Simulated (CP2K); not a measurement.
**One shape, several levels: C2H3In (SMILES C#[C][InH2])**

Aim: a comparison of 3 runs (BLYP-D3(BJ)/DZVP-MOLOPT-SR-GTH, PBE/DZVP-MOLOPT-SR-GTH, PBE/TZV2P-MOLOPT-PBE-GTH) of C2H3In. 

Program for the calculation: CP2K 2026.2.

## 1. The system as given

C2H3In has 6 atoms, charge 0, and is taken as a singlet. As SMILES, `C#[C][InH2]`. The shape is that of a PBE0-D4/def2-TZVP optimisation.

Bond lengths: C1–C2 1.210 Å, C2–In3 2.097 Å, C1–H4 1.067 Å, In3–H5 1.713 Å, In3–H6 1.713 Å. Angles: C1–C2–In3 180.0°, C2–C1–H4 180.0°, C2–In3–H5 117.0°, C2–In3–H6 117.0°, H5–In3–H6 126.0°.

## 2. The energy at BLYP-D3(BJ)/DZVP-MOLOPT-SR-GTH (core potential) (run 1)

File qs.inp:

```
&global
   project_name qs
   run_type ENERGY
   print_level MEDIUM
&end global

&force_eval
   method QS
   &dft
      basis_set_file_name BASIS_MOLOPT
      potential_file_name GTH_POTENTIALS
      charge 0
      multiplicity 1
      &qs
         method GPW
         eps_default 1.0E-10
      &end qs
      # real-space grids
      &mgrid
         cutoff 400
         rel_cutoff 50
         ngrids 4
      &end mgrid
      # no periodic images
      &poisson
         periodic NONE
         poisson_solver WAVELET
      &end poisson
      # self-consistent field
      &scf
         scf_guess ATOMIC
         eps_scf 1.0E-06
         max_scf 100
         added_mos 5
         &diagonalization
            algorithm STANDARD
         &end diagonalization
         &mixing
            method BROYDEN_MIXING
            alpha 0.3
            nbuffer 8
         &end mixing
      &end scf
      # exchange and correlation
      &xc
         &xc_functional BLYP
         &end xc_functional
         &vdw_potential
            potential_type PAIR_POTENTIAL
            &pair_potential
               type DFTD3(BJ)
               parameter_file_name dftd3.dat
               reference_functional BLYP
               r_cutoff 15
            &end pair_potential
         &end vdw_potential
      &end xc
      &print
         &moments
            periodic F
            reference COM
            max_moment 1
         &end moments
         &mo ON
            energies T
            occupation_numbers T
            ndigits 6
            &each
               qs_scf 0
            &end each
            add_last NUMERIC
         &end mo
         &hirshfeld OFF
         &end hirshfeld
      &end print
   &end dft
   &subsys
      &cell
         abc [angstrom] 15.2 15.2 15.2
         periodic NONE
      &end cell
      &coord
         C     -0.186600    -1.928000     0.015100
         C     -0.070400    -0.723400     0.005900
         In     0.131900     1.363900    -0.010600
         H     -0.289000    -2.989600     0.023300
         H      0.673500     2.081500    -1.468800
         H     -0.259400     2.195500     1.435000
      &end coord
      &topology
         &center_coordinates
         &end center_coordinates
      &end topology
      &kind C
         basis_set DZVP-MOLOPT-SR-GTH-q4
         potential GTH-BLYP-q4
      &end kind
      &kind In
         basis_set DZVP-MOLOPT-SR-GTH-q13
         potential GTH-BLYP-q13
      &end kind
      &kind H
         basis_set DZVP-MOLOPT-SR-GTH-q1
         potential GTH-BLYP-q1
      &end kind
   &end subsys
&end force_eval
```

Command:

```sh
$ OMP_NUM_THREADS=1 cp2k.psmp qs.inp > qs.out
```

Standard output:

```text
CP2K| version string:                                       CP2K version 2026.2
[...]
 GLOBAL| Method name                                                        CP2K
[...]
 GLOBAL| Run type                                                         ENERGY
[...]
 DFT| Spin restricted Kohn-Sham (RKS) calculation                            RKS
 DFT| Multiplicity                                                             1
[...]
 DFT| Charge                                                                   0
[...]
 FUNCTIONAL| BECKE88:
 FUNCTIONAL| LYP:
[...]
 QS| Method:                                                                 GPW
[...]
 QS| Density cutoff [a.u.]:                                                200.0
[...]
 QS| Relative density cutoff [a.u.]:                                        25.0
[...]
                             - Atoms:                                          6
[...]
                             - Spherical basis functions:                     66
[...]
 Number of electrons:                                                         24
[...]
     1 NoMix/Diag. 0.30E+00    5.7     1.01018945       -68.4197795506 -6.84E+01
[...]
    21 Broy./Diag. 0.30E+00    6.1     0.00000094       -69.0919568511 -5.09E-06
  *** SCF run converged in    21 steps ***
[...]
  Overlap energy of the core charge distribution:               0.00001271357371
  Self energy of the core charge distribution:               -120.88438076526289
  Core Hamiltonian energy:                                     37.85153203084537
  Hartree energy:                                              25.68294614000737
  Exchange-correlation energy:                                -11.73442232487382
  Dispersion energy:                                           -0.00764464541313
  Total energy:                                               -69.09195685112337
[...]
                     Mulliken Population Analysis
 #  Atom  Element  Kind  Atomic population                           Net charge
       1     C        1          3.952087                              0.047913
       2     C        1          4.024802                             -0.024802
       3     In       2         13.227741                             -0.227741
       4     H        3          0.975023                              0.024977
       5     H        3          0.910172                              0.089828
       6     H        3          0.910174                              0.089826
 # Total charge                             24.000000                 -0.000000
[...]
  Dipole moment [Debye]
    X=  0.9826107E-02 Y=  0.9794383E-01 Z= -0.5513196E-03  Total=      0.0984370
 ENERGY| Total FORCE_EVAL ( QS ) energy [hartree]            -69.091956851123371
[...]
```

Run time: 2.1 min. Hardware: 1 thread of Arm Neoverse V2, shared host; peak memory 4.6 GiB.

## 3. A single-point energy at PBE/DZVP-MOLOPT-SR-GTH (core potential) (run 2)

File run.inp:

```
&GLOBAL
    PROJECT run
    RUN_TYPE ENERGY
    PRINT_LEVEL MEDIUM
&END GLOBAL
&FORCE_EVAL
    METHOD QUICKSTEP
    &DFT
        BASIS_SET_FILE_NAME BASIS_MOLOPT
        POTENTIAL_FILE_NAME GTH_POTENTIALS
        CHARGE 0
        MULTIPLICITY 1
        &QS
            METHOD GPW
            EPS_DEFAULT 1.0E-10
        &END QS
        &MGRID
            CUTOFF 400
            REL_CUTOFF 50
            NGRIDS 4
        &END MGRID
        # no periodic images
        &POISSON
            PERIODIC NONE
            POISSON_SOLVER WAVELET
        &END POISSON
        &SCF
            SCF_GUESS ATOMIC
            EPS_SCF 1.0E-06
            MAX_SCF 150
            ADDED_MOS 3
            &DIAGONALIZATION
                ALGORITHM STANDARD
            &END DIAGONALIZATION
            &MIXING
                METHOD PULAY_MIXING
                ALPHA 0.2
                NBUFFER 4
            &END MIXING
        &END SCF
        &XC
            &XC_FUNCTIONAL PBE
            &END XC_FUNCTIONAL
        &END XC
        &PRINT
            &MOMENTS
                PERIODIC F
                REFERENCE COM
                MAX_MOMENT 1
            &END MOMENTS
            &MO ON
                ENERGIES T
                OCCUPATION_NUMBERS T
                NDIGITS 6
                &EACH
                    QS_SCF 0
                &END EACH
                ADD_LAST NUMERIC
            &END MO
            &HIRSHFELD OFF
            &END HIRSHFELD
        &END PRINT
    &END DFT
    &SUBSYS
        # vacuum box
        &CELL
            ABC [angstrom] 15.2 15.2 15.2
            PERIODIC NONE
        &END CELL
        &COORD
            UNIT bohr
            C     -0.3526229    -3.6433920     0.0285349
            C     -0.1330367    -1.3670279     0.0111494
            In     0.2492549     2.5773975    -0.0200311
            H     -0.5461309    -5.6495252     0.0440306
            H      1.2727305     3.9334649    -2.7756297
            H     -0.4901950     4.1488937     2.7117570
        &END COORD
        &TOPOLOGY
            &CENTER_COORDINATES
            &END CENTER_COORDINATES
        &END TOPOLOGY
        &KIND C
            BASIS_SET DZVP-MOLOPT-SR-GTH-q4
            POTENTIAL GTH-PBE-q4
        &END KIND
        &KIND In
            BASIS_SET DZVP-MOLOPT-SR-GTH-q13
            POTENTIAL GTH-PBE-q13
        &END KIND
        &KIND H
            BASIS_SET DZVP-MOLOPT-SR-GTH-q1
            POTENTIAL GTH-PBE-q1
        &END KIND
    &END SUBSYS
&END FORCE_EVAL
```

Command:

```sh
$ OMP_NUM_THREADS=1 cp2k.psmp run.inp > run.out
```

Standard output:

```text
CP2K| version string:                                       CP2K version 2026.2
[...]
 GLOBAL| Method name                                                        CP2K
[...]
 GLOBAL| Run type                                                         ENERGY
[...]
 DFT| Spin restricted Kohn-Sham (RKS) calculation                            RKS
 DFT| Multiplicity                                                             1
[...]
 DFT| Charge                                                                   0
[...]
 FUNCTIONAL| PBE:
 QS| Method:                                                                 GPW
[...]
 QS| Density cutoff [a.u.]:                                                200.0
[...]
 QS| Relative density cutoff [a.u.]:                                        25.0
[...]
                             - Atoms:                                          6
[...]
                             - Spherical basis functions:                     66
[...]
 Number of electrons:                                                         24
[...]
     1 NoMix/Diag. 0.20E+00    6.1     0.99879123       -68.6274503350 -6.86E+01
[...]
    24 Pulay/Diag. 0.20E+00    6.0     0.00000096       -69.3002483094  1.24E-06
  *** SCF run converged in    24 steps ***
[...]
  Overlap energy of the core charge distribution:               0.00001307577965
  Self energy of the core charge distribution:               -120.85241850331860
  Core Hamiltonian energy:                                     37.70380873865021
  Hartree energy:                                              25.66401788569580
  Exchange-correlation energy:                                -11.81566950617668
  Total energy:                                               -69.30024830936964
[...]
                     Mulliken Population Analysis
 #  Atom  Element  Kind  Atomic population                           Net charge
       1     C        1          3.960006                              0.039994
       2     C        1          4.046990                             -0.046990
       3     In       2         13.230707                             -0.230707
       4     H        3          0.966233                              0.033767
       5     H        3          0.898030                              0.101970
       6     H        3          0.898034                              0.101966
 # Total charge                             24.000000                  0.000000
[...]
  Dipole moment [Debye]
    X=  0.1639835E-01 Y=  0.1659883E+00 Z= -0.1067405E-02  Total=      0.1667998
 ENERGY| Total FORCE_EVAL ( QS ) energy [hartree]            -69.300248309369636
[...]
```

Wall time 2.5 min (1 thread of Arm Neoverse V2, shared host); peak memory 3.4 GiB.

## 4. The energy at PBE/TZV2P-MOLOPT-PBE-GTH (core potential) (run 3)

File mol.inp:

```
&GLOBAL
   PROJECT mol
   RUN_TYPE ENERGY
   PRINT_LEVEL MEDIUM
&END GLOBAL

&FORCE_EVAL
   METHOD QS
   &DFT
      BASIS_SET_FILE_NAME BASIS_MOLOPT_UZH
      POTENTIAL_FILE_NAME POTENTIAL_UZH
      # Quickstep
      &QS
         METHOD GPW
         EPS_DEFAULT 1.0E-10
      &END QS
      # real-space grids
      &MGRID
         CUTOFF 400
         REL_CUTOFF 50
         NGRIDS 4
      &END MGRID
      # no periodic images
      &POISSON
         PERIODIC NONE
         POISSON_SOLVER WAVELET
      &END POISSON
      &SCF
         SCF_GUESS ATOMIC
         EPS_SCF 1.0E-06
         MAX_SCF 100
         ADDED_MOS 10
         &DIAGONALIZATION
            ALGORITHM STANDARD
         &END DIAGONALIZATION
         &MIXING
            METHOD BROYDEN_MIXING
            ALPHA 0.3
            NBUFFER 8
         &END MIXING
      &END SCF
      &XC
         &XC_FUNCTIONAL PBE
         &END XC_FUNCTIONAL
      &END XC
      # extra output
      &PRINT
         &MOMENTS
            PERIODIC F
            REFERENCE COM
            MAX_MOMENT 1
         &END MOMENTS
         &MO ON
            ENERGIES T
            OCCUPATION_NUMBERS T
            NDIGITS 6
            &EACH
               QS_SCF 0
            &END EACH
            ADD_LAST NUMERIC
         &END MO
         &HIRSHFELD OFF
         &END HIRSHFELD
      &END PRINT
   &END DFT
   &SUBSYS
      # box in angstrom
      &CELL
         ABC 15.2 15.2 15.2
         PERIODIC NONE
      &END CELL
      &COORD
         C     -0.186600    -1.928000     0.015100
         C     -0.070400    -0.723400     0.005900
         In     0.131900     1.363900    -0.010600
         H     -0.289000    -2.989600     0.023300
         H      0.673500     2.081500    -1.468800
         H     -0.259400     2.195500     1.435000
      &END COORD
      &TOPOLOGY
         &CENTER_COORDINATES
         &END CENTER_COORDINATES
      &END TOPOLOGY
      &KIND C
         BASIS_SET TZV2P-MOLOPT-PBE-GTH-q4
         POTENTIAL GTH-PBE-q4
      &END KIND
      &KIND In
         BASIS_SET TZV2P-MOLOPT-PBE-GTH-q13
         POTENTIAL GTH-PBE-q13
      &END KIND
      &KIND H
         BASIS_SET TZV2P-MOLOPT-PBE-GTH-q1
         POTENTIAL GTH-PBE-q1
      &END KIND
   &END SUBSYS
&END FORCE_EVAL
```

Command:

```sh
$ OMP_NUM_THREADS=1 cp2k.psmp -i mol.inp -o mol.out
```

Standard output:

```text
CP2K| version string:                                       CP2K version 2026.2
[...]
 GLOBAL| Method name                                                        CP2K
[...]
 GLOBAL| Run type                                                         ENERGY
[...]
 DFT| Spin restricted Kohn-Sham (RKS) calculation                            RKS
 DFT| Multiplicity                                                             1
[...]
 DFT| Charge                                                                   0
[...]
 FUNCTIONAL| PBE:
 QS| Method:                                                                 GPW
[...]
 QS| Density cutoff [a.u.]:                                                200.0
[...]
 QS| Relative density cutoff [a.u.]:                                        25.0
[...]
                             - Atoms:                                          6
[...]
                             - Spherical basis functions:                    141
[...]
 Number of electrons:                                                         24
[...]
     1 NoMix/Diag. 0.30E+00    6.3     1.34260575       -68.8373770703 -6.88E+01
[...]
    27 Broy./Diag. 0.30E+00    6.9     0.00000063       -69.3118306833  2.86E-06
  *** SCF run converged in    27 steps ***
[...]
  Overlap energy of the core charge distribution:               0.00001316477811
  Self energy of the core charge distribution:               -120.84460285706211
  Core Hamiltonian energy:                                     37.67122021919597
  Hartree energy:                                              25.66608660312047
  Exchange-correlation energy:                                -11.80454781332852
  Total energy:                                               -69.31183068329609
[...]
                     Mulliken Population Analysis
 #  Atom  Element  Kind  Atomic population                           Net charge
       1     C        1          4.204338                             -0.204338
       2     C        1          4.098673                             -0.098673
       3     In       2         12.513761                              0.486239
       4     H        3          0.957922                              0.042078
       5     H        3          1.112660                             -0.112660
       6     H        3          1.112646                             -0.112646
 # Total charge                             24.000000                 -0.000000
[...]
  Dipole moment [Debye]
    X=  0.2005532E-01 Y=  0.2034382E+00 Z= -0.1342648E-02  Total=      0.2044288
 ENERGY| Total FORCE_EVAL ( QS ) energy [hartree]            -69.311830683296094
[...]
```

It took 3.1 min on 1 thread of Arm Neoverse V2, shared host; peak memory 4.5 GiB.

## 5. Overview of the runs

```csv
run,level,core potential,iteration cap,energy (Eh),dipole moment (D),HOMO energy (eV),LUMO energy (eV),wall time
1,BLYP-D3(BJ)/DZVP-MOLOPT-SR-GTH (core potential),GTH-BLYP,100,-69.091957,0.10,-6.29,-2.62,2.1 min
2,PBE/DZVP-MOLOPT-SR-GTH (core potential),GTH-PBE,150,-69.300248,0.17,-6.50,-2.69,2.5 min
3,PBE/TZV2P-MOLOPT-PBE-GTH (core potential),GTH-PBE,100,-69.311831,0.20,-6.60,-2.76,3.1 min
```

## 6. Outcome

| quantity | value |
| --- | --- |
| run 3: total energy | -69.31183 Eh |
| run 3: dipole moment | 0.20 D |
| run 3: HOMO energy | -6.60 eV |
| run 3: LUMO energy | -2.76 eV |
| run 3: HOMO–LUMO gap | 3.85 eV |

In words: The dipole moment (its size) runs from 0.10 D (BLYP-D3(BJ)/DZVP-MOLOPT-SR-GTH) to 0.20 D (PBE/TZV2P-MOLOPT-PBE-GTH). The two ends differ in method and basis. The HOMO–LUMO gap runs from 3.67 eV (BLYP-D3(BJ)/DZVP-MOLOPT-SR-GTH) to 3.85 eV (PBE/TZV2P-MOLOPT-PBE-GTH). Totals of different functionals can't be ranked against each other. All runs together took 7.8 min, the longest 3.1 min.
